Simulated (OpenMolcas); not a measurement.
# C6H4F2 (1,2-difluorobenzene), step by step

Wanted: the energy (HF/ANO-S-MB), then a single-point energy (CASSCF(6,6)/ANO-S-VDZ), then a single-point energy (CASPT2(6,6)/ANO-S-VDZ) of C6H4F2 (1,2-difluorobenzene). 

Program for the calculation: OpenMolcas 26.06.

**1. The system as given**

The species is C6H4F2 (12 atoms), meant as a singlet with charge 0. SMILES: `Fc1ccccc1F`. The shape is that of a GFN2-xTB optimisation.

Bond lengths: F1–C2 1.344 Å, C2–C3 1.383 Å, C3–C4 1.384 Å, C4–C5 1.384 Å, C5–C6 1.384 Å, C2–C7 1.389 Å, C6–C7 1.383 Å, C7–F8 1.344 Å, C3–H9 1.078 Å, C4–H10 1.079 Å, C5–H11 1.079 Å, C6–H12 1.078 Å. Some angles: F1–C2–C3 119.6°, F1–C2–C7 120.2°, C3–C2–C7 120.2°, C2–C3–C4 119.5°, C3–C4–C5 120.3°, C4–C5–C6 120.3°, C5–C6–C7 119.5°, C2–C7–C6 120.3°, C2–C7–F8 120.2°, C6–C7–F8 119.5°.

**2. The energy at HF/ANO-S-MB (run 1)**

The input, struct.xyz:

```xyz
12

F      0.549610    -1.266810     2.308710
C      0.281940    -0.626970     1.157580
C      0.959160     0.539510     0.851460
C      0.681870     1.196890    -0.334910
C     -0.265610     0.691690    -1.208840
C     -0.944990    -0.475380    -0.904180
C     -0.669150    -1.133460     0.280690
F     -1.327670    -2.266740     0.578160
H      1.692040     0.915580     1.547050
H      1.209770     2.106680    -0.573950
H     -0.479800     1.205900    -2.132410
H     -1.687170    -0.886880    -1.569360
```

The input, step1.inp:

```
* C6H4F2 Hartree-Fock
&GATEWAY
Coord=struct.xyz
Basis=ANO-S-MB
Group=NoSym
&SEWARD
&SCF
PrOrbitals=0
```

The run is started by

```sh
$ export MOLCAS_MEM=1860
$ pymolcas step1.inp > step1.log
```

The log of the run:

```text
--- Start Module: gateway ---
[...]
--- Stop Module: gateway /rc=_RC_ALL_IS_WELL_ ---
--- Start Module: seward ---
[...]
      Basis functions           44
--- Stop Module: seward /rc=_RC_ALL_IS_WELL_ ---
[...]
--- Start Module: scf ---
[...]
       Convergence after  11 Iterations
[...]
::    Total SCF energy                               -427.7698591515
[...]
      Total spin, S                                     0.0000000000
[...]
      Total electronic charge=   58.000000
      Total            charge=   -0.000000
[...]
      Dipole Moment (debye):
      Origin of the operator (angstrom)=   -0.1186   -0.5390    0.4402
                   X=  4.6610E-01               Y=  2.1222E+00               Z= -1.7318E+00           Total=  2.7786E+00
      Quadrupole Moment (debye*angstrom):
[...]
--- Stop Module: scf /rc=_RC_ALL_IS_WELL_ ---
[...]
```

Wall time 3.6 s (1 thread of Arm Neoverse V1, shared host); peak memory 0.38 GiB.

**3. The energy at CASSCF(6,6)/ANO-S-VDZ (RICD fitting) (run 2)**

struct.xyz is that of step 2.

The input, step2.inp:

```
* C6H4F2 CASSCF

&gateway
  coord = struct.xyz
  basis = ANO-S-MB
  group = NoSym

&seward

&rasscf
  fileorb = $CurrDir/step1.ScfOrb
  alter = 1
  1 32 33
  spin = 1
  nactel = 6 0 0
  inactive = 26
  ras2 = 6
  orblisting = Nothing
>>> COPY $Project.RunFile RUNFIL1
>>> COPY $Project.RasOrb INPORB

&gateway
  coord = struct.xyz
  basis = ANO-S-VDZ
  group = NoSym
  ricd

&seward
>>> COPY $Project.RunFile RUNFIL2

&expbas

&rasscf
  fileorb = $Project.ExpOrb
  spin = 1
  nactel = 6 0 0
  inactive = 26
  ras2 = 6
  orblisting = Nothing
  orbappear = Compact
```

The run is started by

```sh
$ export MOLCAS_MEM=1860
$ pymolcas step2.inp > step2.log
```

The log of the run:

```text
--- Start Module: gateway ---
[...]
--- Stop Module: gateway /rc=_RC_ALL_IS_WELL_ ---
[...]
      Basis functions           44
[...]
      Number of active orbitals                  6
[...]
      Spin quantum number                      0.0
[...]
      Active orbitals                            6
[...]
      Number of CSFs                           175
[...]
      Number of root(s) required                 1
[...]
      Convergence after  9 iterations
[...]
      printout of CI-coefficients larger than  0.05 for root  1
      energy=    -427.847282
      conf/sym  111111     Coeff  Weight
             1  222000  -0.93400 0.87235
            13  220020   0.15954 0.02545
            18  2udud0  -0.12811 0.01641
            27  u2d0ud  -0.11282 0.01273
            29  202200   0.15681 0.02459
            38  ud2u0d   0.11371 0.01293
[...]
      Natural orbitals and occupation numbers for root  1
      sym 1:   1.959124   1.889253   1.886946   0.111966   0.112600   0.040111
      ************************************************************************************************************************
      *                                                    Final results                                                     *
[...]
::    RASSCF root number  1 Total energy:   -427.84728164
[...]
      Basis functions           80
[...]
--- Start Module: expbas ---
[...]
--- Stop Module: expbas /rc=_RC_ALL_IS_WELL_ ---
--- Start Module: rasscf ---
[...]
      Convergence after 10 iterations
[...]
      Natural orbitals and occupation numbers for root  1
      sym 1:   1.956424   1.894116   1.892025   0.107308   0.108536   0.041591
      ************************************************************************************************************************
      *                                                    Final results                                                     *
[...]
::    RASSCF root number  1 Total energy:   -428.38689038
[...]
      Total electronic charge=   58.000000
      Total            charge=   -0.000000
[...]
      Dipole Moment (debye):
      Origin of the operator (angstrom)=   -0.1186   -0.5390    0.4402
                   X=  7.4872E-01               Y=  3.4038E+00               Z= -2.7788E+00           Total=  4.4574E+00
      Quadrupole Moment (debye*angstrom):
[...]
--- Stop Module: rasscf /rc=_RC_ALL_IS_WELL_ ---
[...]
```

It took 7.8 s on 1 thread of Arm Neoverse V1, shared host; peak memory 0.38 GiB.

**4. The energy at CASPT2(6,6)/ANO-S-VDZ (RICD fitting, ipea shift 0.25 Eh, pt2 variant SS) (run 3)**

struct.xyz is that of step 3.

The input, step3.input:

```
&gateway
coord
struct.xyz
basis
ANO-S-VDZ
group
NoSym
ricd
&seward
&rasscf
fileorb
$CurrDir/step2.RasOrb
spin
1
nactel
6 0 0
inactive
26
ras2
6
orblisting
Nothing
orbappear
Compact
&caspt2
imaginary
0.2
```

The run is started by

```sh
$ export MOLCAS_MEM=1860
$ pymolcas step3.input > step3.log
```

The log of the run:

```text
--- Start Module: gateway ---
[...]
--- Stop Module: gateway /rc=_RC_ALL_IS_WELL_ ---
[...]
      Basis functions           80
[...]
--- Start Module: rasscf ---
[...]
      Number of active orbitals                  6
[...]
      Spin quantum number                      0.0
[...]
      Active orbitals                            6
[...]
      Number of CSFs                           175
[...]
      Number of root(s) required                 1
[...]
      Convergence after  4 iterations
[...]
      printout of CI-coefficients larger than  0.05 for root  1
      energy=    -428.386890
      conf/sym  111111     Coeff  Weight
             1  222000  -0.93586 0.87583
            13  220020   0.15445 0.02386
            18  2udud0  -0.12443 0.01548
            27  u2d0ud  -0.11611 0.01348
            29  202200   0.15245 0.02324
            38  ud2u0d   0.11476 0.01317
[...]
      Natural orbitals and occupation numbers for root  1
      sym 1:   1.956424   1.894117   1.892024   0.107308   0.108537   0.041591
      ************************************************************************************************************************
      *                                                    Final results                                                     *
[...]
::    RASSCF root number  1 Total energy:   -428.38689038
[...]
      Total electronic charge=   58.000000
      Total            charge=   -0.000000
[...]
      Dipole Moment (debye):
      Origin of the operator (angstrom)=   -0.1186   -0.5390    0.4402
                   X=  7.4872E-01               Y=  3.4038E+00               Z= -2.7788E+00           Total=  4.4574E+00
      Quadrupole Moment (debye*angstrom):
[...]
--- Stop Module: rasscf /rc=_RC_ALL_IS_WELL_ ---
[...]
--- Start Module: caspt2 ---
[...]
      E2 (Variational):          -0.6357615390
      Total energy:            -429.0226519227
[...]
      Reference weight:           0.81895
[...]
::    CASPT2 Root  1     Total energy:   -429.02265192
[...]
--- Stop Module: caspt2 /rc=_RC_ALL_IS_WELL_ ---
[...]
```

Run time: 4.8 s. Hardware: 1 thread of Arm Neoverse V1, shared host; peak memory 0.084 GiB.

**5. Outcome**

| quantity | value |
| --- | --- |
| run 1, HF/ANO-S-MB: total energy | -427.76986 Eh |
| run 1, HF/ANO-S-MB: dipole moment | 2.78 D |
| run 1, HF/ANO-S-MB: HOMO energy | -12.53 eV |
| run 1, HF/ANO-S-MB: LUMO energy | 0.76 eV |
| run 1, HF/ANO-S-MB: HOMO–LUMO gap | 13.30 eV |
| run 2, CASSCF(6,6)/ANO-S-VDZ: total energy | -428.38689 Eh |
| run 2, CASSCF(6,6)/ANO-S-VDZ: dipole moment (CASSCF density) | 4.46 D |
| run 3, CASPT2(6,6)/ANO-S-VDZ: total energy | -429.02265 Eh |
| run 3, CASPT2(6,6)/ANO-S-VDZ: dipole moment (CASSCF density) | 4.46 D |

**Reading.** Mulliken charges (run 1, HF/ANO-S-MB) run from -0.27 on F8 to +0.27 on H9; they depend strongly on the basis. Mulliken charges (run 2, CASSCF(6,6)/ANO-S-VDZ) run from -0.36 on F8 to +0.27 on C2; they depend strongly on the basis. Mulliken charges (run 3, CASPT2(6,6)/ANO-S-VDZ) of the CASSCF density run from -0.36 on F8 to +0.27 on C2; they depend strongly on the basis.
